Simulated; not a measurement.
# ZnSe: the cost of one run

Method: DFT PBE+D3(BJ), scalar-relativistic, plane waves, PAW.

7 further runs of the same task are left out: 7 set aside as unsound or not needed.

## (1) The starting structure

The structure is trigonal, space group P3m1 (No. 156). The conventional cell has a = 4.065 Å, b = 4.065 Å, c = 18.012 Å, α = 90.00°, β = 90.00°, γ = 120.00°. Zn (site symmetry 3m) has 3 Se at 2.36 Å as nearest neighbours. Se (site symmetry 3m) is surrounded by 3 Zn at 2.36 Å.

As a file:

```cif
data_structure
_symmetry_space_group_name_H-M 'P3m1'
_symmetry_Int_Tables_number 156
_cell_length_a 4.0654
_cell_length_b 4.0654
_cell_length_c 18.0125
_cell_angle_alpha 90.000
_cell_angle_beta 90.000
_cell_angle_gamma 120.000
_cell_volume 257.82
loop_
_atom_site_label
_atom_site_type_symbol
_atom_site_symmetry_multiplicity
_atom_site_Wyckoff_symbol
_atom_site_fract_x
_atom_site_fract_y
_atom_site_fract_z
_atom_site_occupancy
Zn1 Zn 1 b 0.33333 0.66667 0.26405 1
Se1 Se 1 c 0.66667 0.33333 0.24983 1
Zn2 Zn 1 c 0.66667 0.33333 0.51423 1
Se2 Se 1 b 0.33333 0.66667 0.50000 1
```

This is the geometry of the first run shown, built on a cell relaxed beforehand with the same method.

## (2) Plan of the line

Atoms count from 1 in the order of the input.

The upper layer of a bilayer is slid over the lower one; relaxed at each slide: nothing; the origin of the map has Se4 above Zn1; the distance between the facing planes is held at 4.25 Å.

First coordinate, slide of the upper layer along the first cell vector, from Se4 above Zn1: 9 values from 0.000 to 0.889, periodic. Second coordinate, slide of the upper layer along the second cell vector, from Se4 above Zn1: 9 values from 0.000 to 0.889, periodic.

Nothing else is relaxed. Points are written as (first, second).

The two vectors of the plane (Å): (4.065, 0.000, 0.000); (-2.033, 3.521, 0.000).

## (3) Point (0/9, 0/9) of the map's two axes

A dipole layer in the vacuum cancels the field that periodic copies would set up if the slab's two faces differ.

Input file input.yaml:

```yaml
crystal:
  lattice:
    - [4.0653987105, 0.0, 0.0]
    - [-2.0326993553, 3.5207385598, 0.0]
    - [0.0, 0.0, 18.0124956059]
  atoms:
    - { symbol: Zn, position: [0.3333333333, 0.6666666667, 0.2640526836] }
    - { symbol: Se, position: [0.6666666667, 0.3333333333, 0.2498265703] }
    - { symbol: Zn, position: [0.6666666667, 0.3333333333, 0.5142261133] }
    - { symbol: Se, position: [0.3333333333, 0.6666666667, 0.5] }
basis:
  ecutwfc: 420
kpoints:
  mp_grid: { grid: [9, 9, 1] }
hamiltonian:
  xc: pbe
  pseudopotentials: { kind: paw, paw: { folder: soft_1 } }
  dispersion: d3bj
scf:
  occupations: { method: gaussian, width: 0.05 }
output:
  forces: true
  eigenvalues: true
efield:
  axis: 3
  dipole_correction: true
  ramp_width: 0.04
```

Launch:

```
dft run input.yaml --threads 1 --pin off --max-ram 3072MiB --backend cpu --events-out ev --progress --plain --runs-dir out
```

What time and memory should one allow on 1 thread of Arm Neoverse V2, shared host?

About 11 s, with a peak of 0.43 GiB.
